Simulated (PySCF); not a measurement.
# CH8B2N2: spin-spin couplings at several levels of theory, part 4 of 4

PySCF 2.14.0. Atoms count from 0.

## (11) J couplings: B3LYP/def2-TZVP

The job: settings as JSON, then the geometry in Å.

```
{"job": {"kind": "j", "xc": "B3LYP", "basis": "def2-TZVP"}, "charge": 0, "multiplicity": 1}
B     -1.858086     1.205964     0.577591
N     -1.041425     0.078327     0.373146
C     -1.584030    -1.264172     0.479124
B      0.368327     0.231519     0.050690
N      1.197123    -0.876862    -0.156514
H     -3.030045     1.045493     0.843065
H     -1.381753     2.311747     0.485655
H     -1.085592    -1.838306     1.279089
H     -1.458298    -1.824874    -0.463438
H     -2.656948    -1.226624     0.708897
H      0.835425     1.340243    -0.040871
H      0.901131    -1.841868    -0.095799
H      2.176801    -0.768235    -0.376421
```

Level: B3LYP/def2-TZVP indirect spin-spin coupling, non-relativistic, gas phase.

The log of the run:

```text
coarse grid: 10344 points
cycle   1  E = -202.2668973285  dE =  2.726e-01  |g| = 4.889e-01  |ddm| = 2.449e+00
cycle   2  E = -202.2266382494  dE =  4.026e-02  |g| = 6.625e-01  |ddm| = 8.359e-01
cycle   3  E = -202.3222759016  dE = -9.564e-02  |g| = 9.332e-02  |ddm| = 4.872e-01
cycle   4  E = -202.3242160494  dE = -1.940e-03  |g| = 2.802e-02  |ddm| = 7.591e-02
cycle   5  E = -202.3243684953  dE = -1.524e-04  |g| = 1.136e-02  |ddm| = 1.918e-02
cycle   6  E = -202.3243940921  dE = -2.560e-05  |g| = 2.541e-03  |ddm| = 7.210e-03
cycle   7  E = -202.3243957100  dE = -1.618e-06  |g| = 3.028e-04  |ddm| = 2.147e-03
final grid: 98584 points
cycle   8  E = -202.3165681006  dE = -6.549e-05  |g| = 7.489e-03  |ddm| = 6.879e-02
cycle   9  E = -202.3165539569  dE =  1.414e-05  |g| = 1.098e-02  |ddm| = 1.029e-02
cycle  10  E = -202.3165796359  dE = -2.568e-05  |g| = 9.877e-04  |ddm| = 6.010e-03
cycle  11  E = -202.3165798350  dE = -1.991e-07  |g| = 3.472e-04  |ddm| = 7.043e-04
cycle  12  E = -202.3165798577  dE = -2.264e-08  |g| = 1.038e-04  |ddm| = 2.016e-04
cycle  13  E = -202.3165798599  dE = -2.229e-09  |g| = 3.421e-05  |ddm| = 8.203e-05
cycle  14  E = -202.3165798601  dE = -2.556e-10  |g| = 7.386e-06  |ddm| = 2.165e-05
converged SCF energy = -202.3165798601

Indirect spin-spin couplings (Hz)
  i      j    bonds     total        FC       PSO       DSO        SD
  0 B    1 N    1    -26.886   -29.532     3.025    -0.082    -0.296
  0 B    2 C    2      2.011     2.263    -0.152    -0.089    -0.012
  0 B    3 B    2      3.863     4.080    -0.140    -0.080     0.002
  0 B    4 N    3     -1.946    -1.737    -0.145     0.046    -0.109
  0 B    5 H    1    132.609   132.779    -1.062     0.628     0.264
  0 B    6 H    1    142.364   142.472    -1.039     0.613     0.318
  0 B    7 H    3      2.654     2.880     0.353    -0.558    -0.022
  0 B    8 H    3      2.885     3.109     0.365    -0.568    -0.021
  0 B    9 H    3      5.669     5.971    -0.284     0.031    -0.049
  0 B   10 H    3      4.086     4.255    -0.135    -0.011    -0.024
  0 B   11 H    4     -0.224    -0.184     0.425    -0.479     0.013
  0 B   12 H    4      0.165     0.238     0.429    -0.500    -0.002
  1 N    2 C    1     -6.478    -5.849     0.111    -0.086    -0.654
  1 N    3 B    1    -25.334   -26.891     1.796    -0.115    -0.123
  1 N    4 N    2      0.193     0.383    -0.214    -0.001     0.025
  1 N    5 H    2     -1.393    -1.935     0.504     0.059    -0.021
  1 N    6 H    2     -4.675    -5.232     0.506     0.057    -0.005
  1 N    7 H    2      0.041     0.215    -0.223     0.062    -0.013
  1 N    8 H    2      0.033     0.208    -0.223     0.062    -0.014
  1 N    9 H    2     -0.226    -0.164    -0.120     0.070    -0.012
  1 N   10 H    2     -7.126    -7.441     0.275     0.033     0.007
  1 N   11 H    3     -1.365    -1.477     0.080     0.017     0.015
  1 N   12 H    3     -3.275    -3.417    -0.058     0.215    -0.015
  2 C    3 B    2      0.806     0.937    -0.045    -0.046    -0.040
  2 C    4 N    3     -1.877    -1.896     0.025    -0.005    -0.001
  2 C    5 H    3      9.601     9.663    -0.058    -0.004         -
  2 C    6 H    3     10.563    10.709     0.283    -0.429         -
  2 C    7 H    1    130.445   128.754     0.973     0.718         -
  2 C    8 H    1    130.232   128.539     0.974     0.720         -
  2 C    9 H    1    137.054   135.530     0.835     0.689         -
  2 C   10 H    3      3.664     3.794     0.296    -0.426         -
  2 C   12 H    4      0.417     0.502     0.356    -0.442         -
  3 B    4 N    1    -33.241   -35.378     2.484    -0.082    -0.265
  3 B    5 H    3      6.359     6.512     0.336    -0.491     0.002
  3 B    6 H    3      5.894     5.969    -0.178     0.106    -0.003
  3 B    7 H    3      0.943     1.110    -0.035    -0.107    -0.026
  3 B    8 H    3      1.047     1.215    -0.047    -0.095    -0.026
  3 B    9 H    3      6.281     6.383     0.544    -0.663     0.017
  3 B   10 H    1    149.550   149.326    -1.059     1.020     0.263
  3 B   11 H    2     -1.057     0.183    -0.219    -0.919    -0.103
  3 B   12 H    2      2.170     3.402    -0.289    -0.869    -0.074
  4 N    5 H    4     -1.202    -1.222    -0.098     0.115     0.003
  4 N    6 H    4     -0.457    -0.452    -0.085     0.088    -0.008
  4 N    7 H    4     -0.244    -0.268     0.034    -0.045     0.036
  4 N    8 H    4     -0.289    -0.311     0.037    -0.050     0.036
  4 N    9 H    4     -0.877    -0.919    -0.117     0.148     0.012
  4 N   10 H    2     -8.054    -8.400     0.264     0.095    -0.013
  4 N   11 H    1    -78.123   -74.760    -2.874    -0.271    -0.217
  4 N   12 H    1    -81.326   -78.015    -2.867    -0.242    -0.203
  5 H    6 H    2     11.147    11.684     1.287    -1.823         -
  5 H    7 H    4     -0.716    -0.488     0.840    -1.067         -
  5 H    8 H    4     -0.682    -0.447     0.865    -1.100         -
  5 H   10 H    4      0.169     0.477     0.846    -1.154         -
  5 H   11 H    5     -0.179     0.006     0.813    -0.998         -
  5 H   12 H    5      0.210     0.481     1.026    -1.297         -
  6 H    7 H    4     -0.759    -0.431     1.145    -1.472         -
  6 H    8 H    4     -0.676    -0.347     1.153    -1.481         -
  6 H    9 H    4     -0.288     0.095     0.909    -1.292         -
  6 H   10 H    4      1.067     0.814    -0.882     1.135         -
  6 H   12 H    5     -0.179     0.002     0.741    -0.922         -
  7 H    8 H    2    -10.829   -10.610     2.042    -2.261         -
  7 H    9 H    2    -12.097   -11.815     2.090    -2.371         -
  7 H   10 H    4     -0.866    -0.537     1.028    -1.357         -
  7 H   11 H    5      0.222    -0.150    -1.652     2.024         -
  7 H   12 H    5     -0.159     0.116     1.166    -1.442         -
  8 H    9 H    2    -12.086   -11.805     2.085    -2.366         -
  8 H   10 H    4     -0.854    -0.523     1.026    -1.358         -
  8 H   11 H    5      0.217    -0.170    -1.723     2.110         -
  8 H   12 H    5     -0.156     0.119     1.171    -1.447         -
  9 H   11 H    5     -0.433    -0.186     0.831    -1.078         -
  9 H   12 H    5     -0.281     0.090     1.469    -1.840         -
 10 H   11 H    3     11.174    12.037     2.213    -3.076         -
 10 H   12 H    3      4.228     4.433     0.333    -0.538         -
 11 H   12 H    2     -4.145    -4.402     5.607    -5.350         -
```

Run time: 27 s. Hardware: 1 thread of Arm Neoverse V2, shared host; peak memory 0.85 GiB.

This basis has no tight s functions, so the Fermi-contact terms are rough.

Key values: J(B3,H10) 149.6 Hz, J(B0,H5) 137.5 Hz, J(C2,H7) 132.6 Hz (means over like pairs).

## (12) Spin-spin couplings: B3LYP/cc-pVTZ

Settings changed since step 11:

```diff
@@ -1,2 +1,2 @@
-{"job": {"kind": "j", "xc": "B3LYP", "basis": "def2-TZVP"}, "charge": 0, "multiplicity": 1}
+{"job": {"kind": "j", "xc": "B3LYP", "basis": "cc-pVTZ"}, "charge": 0, "multiplicity": 1}
 B     -1.858086     1.205964     0.577591
```

Level: B3LYP/cc-pVTZ indirect spin-spin coupling, non-relativistic, gas phase.

The log of the run:

```text
coarse grid: 10344 points
cycle   1  E = -202.2534680115  dE =  2.704e-01  |g| = 4.868e-01  |ddm| = 7.585e+00
cycle   2  E = -202.2158571888  dE =  3.761e-02  |g| = 6.547e-01  |ddm| = 1.833e+00
cycle   3  E = -202.3085081022  dE = -9.265e-02  |g| = 9.371e-02  |ddm| = 9.816e-01
cycle   4  E = -202.3104581804  dE = -1.950e-03  |g| = 2.744e-02  |ddm| = 1.767e-01
cycle   5  E = -202.3105981682  dE = -1.400e-04  |g| = 1.155e-02  |ddm| = 4.847e-02
cycle   6  E = -202.3106246707  dE = -2.650e-05  |g| = 2.553e-03  |ddm| = 1.718e-02
cycle   7  E = -202.3106262923  dE = -1.622e-06  |g| = 2.993e-04  |ddm| = 4.505e-03
final grid: 98584 points
cycle   8  E = -202.3140854563  dE = -8.288e-05  |g| = 7.622e-03  |ddm| = 1.043e-01
cycle   9  E = -202.3140709560  dE =  1.450e-05  |g| = 1.116e-02  |ddm| = 2.635e-02
cycle  10  E = -202.3140973555  dE = -2.640e-05  |g| = 1.002e-03  |ddm| = 1.539e-02
cycle  11  E = -202.3140975573  dE = -2.019e-07  |g| = 3.613e-04  |ddm| = 1.812e-03
cycle  12  E = -202.3140975814  dE = -2.410e-08  |g| = 1.116e-04  |ddm| = 5.542e-04
cycle  13  E = -202.3140975840  dE = -2.570e-09  |g| = 3.597e-05  |ddm| = 1.917e-04
cycle  14  E = -202.3140975843  dE = -2.831e-10  |g| = 7.037e-06  |ddm| = 5.153e-05
converged SCF energy = -202.3140975843

Indirect spin-spin couplings (Hz)
  i      j    bonds     total        FC       PSO       DSO        SD
  0 B    1 N    1    -28.866   -31.560     3.084    -0.083    -0.307
  0 B    2 C    2      2.091     2.345    -0.154    -0.088    -0.013
  0 B    3 B    2      2.149     2.361    -0.135    -0.079     0.002
  0 B    4 N    3     -1.761    -1.549    -0.146     0.045    -0.112
  0 B    5 H    1    129.751   129.674    -0.979     0.608     0.448
  0 B    6 H    1    139.372   139.241    -0.956     0.591     0.495
  0 B    7 H    3      2.424     2.625     0.381    -0.559    -0.023
  0 B    8 H    3      2.671     2.869     0.393    -0.569    -0.022
  0 B    9 H    3      5.292     5.607    -0.299     0.031    -0.047
  0 B   10 H    3      3.973     4.149    -0.144    -0.011    -0.022
  0 B   11 H    4     -0.161    -0.143     0.446    -0.479     0.014
  0 B   12 H    4      0.298     0.345     0.456    -0.501    -0.002
  1 N    2 C    1     -3.763    -3.097     0.074    -0.086    -0.653
  1 N    3 B    1    -25.120   -26.699     1.828    -0.116    -0.133
  1 N    4 N    2      0.169     0.358    -0.214    -0.001     0.026
  1 N    5 H    2     -0.582    -1.129     0.509     0.060    -0.022
  1 N    6 H    2     -3.447    -4.012     0.512     0.057    -0.005
  1 N    7 H    2      0.401     0.564    -0.223     0.064    -0.004
  1 N    8 H    2      0.391     0.555    -0.222     0.063    -0.005
  1 N    9 H    2     -0.007     0.040    -0.111     0.072    -0.008
  1 N   10 H    2     -5.596    -5.919     0.281     0.033     0.009
  1 N   11 H    3     -1.327    -1.441     0.082     0.018     0.014
  1 N   12 H    3     -3.068    -3.197    -0.069     0.216    -0.018
  2 C    3 B    2      0.135     0.264    -0.044    -0.045    -0.040
  2 C    4 N    3     -1.783    -1.799     0.023    -0.005    -0.001
  2 C    5 H    3      8.762     8.814    -0.048    -0.004         -
  2 C    6 H    3     10.313    10.440     0.303    -0.430         -
  2 C    7 H    1    124.038   122.369     0.973     0.696         -
  2 C    8 H    1    123.932   122.261     0.974     0.697         -
  2 C    9 H    1    129.016   127.521     0.830     0.666         -
  2 C   10 H    3      3.707     3.819     0.315    -0.427         -
  2 C   12 H    4      0.508     0.561     0.391    -0.444         -
  3 B    4 N    1    -32.811   -35.063     2.616    -0.083    -0.281
  3 B    5 H    3      6.419     6.550     0.362    -0.492    -0.001
  3 B    6 H    3      5.375     5.459    -0.187     0.105    -0.001
  3 B    7 H    3      0.708     0.870    -0.029    -0.106    -0.026
  3 B    8 H    3      0.817     0.981    -0.042    -0.095    -0.027
  3 B    9 H    3      5.816     5.884     0.580    -0.664     0.017
  3 B   10 H    1    146.815   146.376    -0.979     0.993     0.425
  3 B   11 H    2     -0.573     0.619    -0.139    -0.923    -0.130
  3 B   12 H    2      2.845     4.035    -0.220    -0.876    -0.094
  4 N    5 H    4     -1.036    -1.055    -0.099     0.115     0.003
  4 N    6 H    4     -0.403    -0.401    -0.083     0.088    -0.007
  4 N    8 H    4     -0.186    -0.214     0.040    -0.051     0.037
  4 N    9 H    4     -0.777    -0.813    -0.123     0.148     0.011
  4 N   10 H    2     -6.154    -6.515     0.281     0.095    -0.015
  4 N   11 H    1    -72.083   -68.557    -2.939    -0.257    -0.329
  4 N   12 H    1    -74.762   -71.278    -2.937    -0.226    -0.321
  5 H    6 H    2     10.843    11.293     1.398    -1.848         -
  5 H    7 H    4     -0.653    -0.484     0.905    -1.074         -
  5 H    8 H    4     -0.617    -0.442     0.933    -1.107         -
  5 H   10 H    4      0.235     0.493     0.901    -1.160         -
  5 H   12 H    5      0.268     0.477     1.094    -1.303         -
  6 H    7 H    4     -0.727    -0.469     1.221    -1.478         -
  6 H    8 H    4     -0.642    -0.384     1.229    -1.487         -
  6 H    9 H    4     -0.294     0.030     0.974    -1.298         -
  6 H   10 H    4      1.024     0.820    -0.933     1.137         -
  7 H    8 H    2     -9.792    -9.698     2.212    -2.305         -
  7 H    9 H    2    -11.812   -11.675     2.279    -2.417         -
  7 H   10 H    4     -0.805    -0.533     1.092    -1.364         -
  7 H   11 H    5      0.197    -0.078    -1.756     2.031         -
  8 H    9 H    2    -11.807   -11.671     2.275    -2.411         -
  8 H   10 H    4     -0.792    -0.518     1.090    -1.364         -
  8 H   11 H    5      0.189    -0.097    -1.830     2.117         -
  9 H   11 H    5     -0.331    -0.154     0.907    -1.083         -
  9 H   12 H    5     -0.184     0.087     1.578    -1.849         -
 10 H   11 H    3     11.161    11.852     2.402    -3.093         -
 10 H   12 H    3      4.526     4.707     0.370    -0.551         -
 11 H   12 H    2     -3.482    -3.994     5.938    -5.426         -
```

Run time: 40 s. Hardware: 1 thread of Arm Neoverse V2, shared host; peak memory 0.96 GiB.

This basis has no tight s functions, so the Fermi-contact terms are rough.

In short: J(B3,H10) 146.8 Hz, J(B0,H5) 134.6 Hz, J(C2,H7) 125.7 Hz (means over like pairs).

## (13) Comparing the runs: spin-spin couplings

Couplings (Hz), each a mean over the pairs like the one named, with basis size and wall time:

| run | B3–H10 | B0–H5 | C2–H7 | N4–H11 | B3–N4 | B0–N1 | N1–B3 | functions | time |
| --- | --- | --- | --- | --- | --- | --- | --- | --- | --- |
| LDA/pcJ-1 | 120.6 | 109.8 | 106.1 | -70.1 | -23.9 | -18.9 | -17.8 | 215 | 14 s |
| PBE/pcJ-1 | 145.6 | 132.9 | 128.0 | -79.1 | -28.8 | -23.0 | -21.6 | 215 | 22 s |
| KT2/pcJ-1 | 154.4 | 139.3 | 135.0 | -85.8 | -23.2 | -17.8 | -17.0 | 215 | 23 s |
| PBE0/pcJ-1 | 146.4 | 134.5 | 132.6 | -82.4 | -30.9 | -25.2 | -23.9 | 215 | 28 s |
| B97-2/pcJ-1 | 148.3 | 137.9 | 126.9 | -79.3 | -33.0 | -27.4 | -25.6 | 215 | 28 s |
| CAM-B3LYP/pcJ-1 | 151.7 | 139.6 | 137.9 | -85.6 | -31.6 | -25.8 | -24.4 | 215 | 40 s |
| BHandHLYP/pcJ-1 | 160.7 | 149.2 | 151.5 | -92.7 | -35.3 | -29.5 | -28.0 | 215 | 32 s |
| B3LYP/pcJ-0 | 143.4 | 129.3 | 119.9 | -70.8 | -22.8 | -17.0 | -17.0 | 89 | 8.2 s |
| B3LYP/def2-TZVP | 149.6 | 137.5 | 132.6 | -79.7 | -33.2 | -26.9 | -25.3 | 203 | 27 s |
| B3LYP/cc-pVTZ | 146.8 | 134.6 | 125.7 | -73.4 | -32.8 | -28.9 | -25.1 | 262 | 40 s |

## (14) Results

The summary covers parts 1 to 4.

| quantity | value |
| --- | --- |
| point group | Cs |
| rotational constants (main isotopes) | 8.92, 3.94, 2.78 GHz |
| largest coupling of the table (LDA/pcJ-1) | 1J(B,H) B3–H10, 120.6 Hz |
| range of J(B3,H10), mean over like pairs | 120.6 to 160.7 Hz |

What this shows: Single values in the summary come from the first run of each kind that ended normally (LDA/pcJ-1), which need not be the best level. Over 5 steps the energy fell by 0.194 eV; of the close pairs, B3–H10 changed most, 1.146 to 1.207 Å. No frequency check was run at this level, so the end point may be a saddle. In the run at LDA/pcJ-1, the largest coupling of the table is B3–H10, 120.6 Hz, of which the Fermi-contact term gives 120.3 Hz. Couplings across rotatable bonds belong to this one conformer; where others are populated, the observed values are averages. The coupling B3–H10, as a mean over pairs of its kind, runs from 120.6 Hz (LDA/pcJ-1) to 160.7 Hz (BHandHLYP/pcJ-1). Couplings from bases without tight functions are rough.
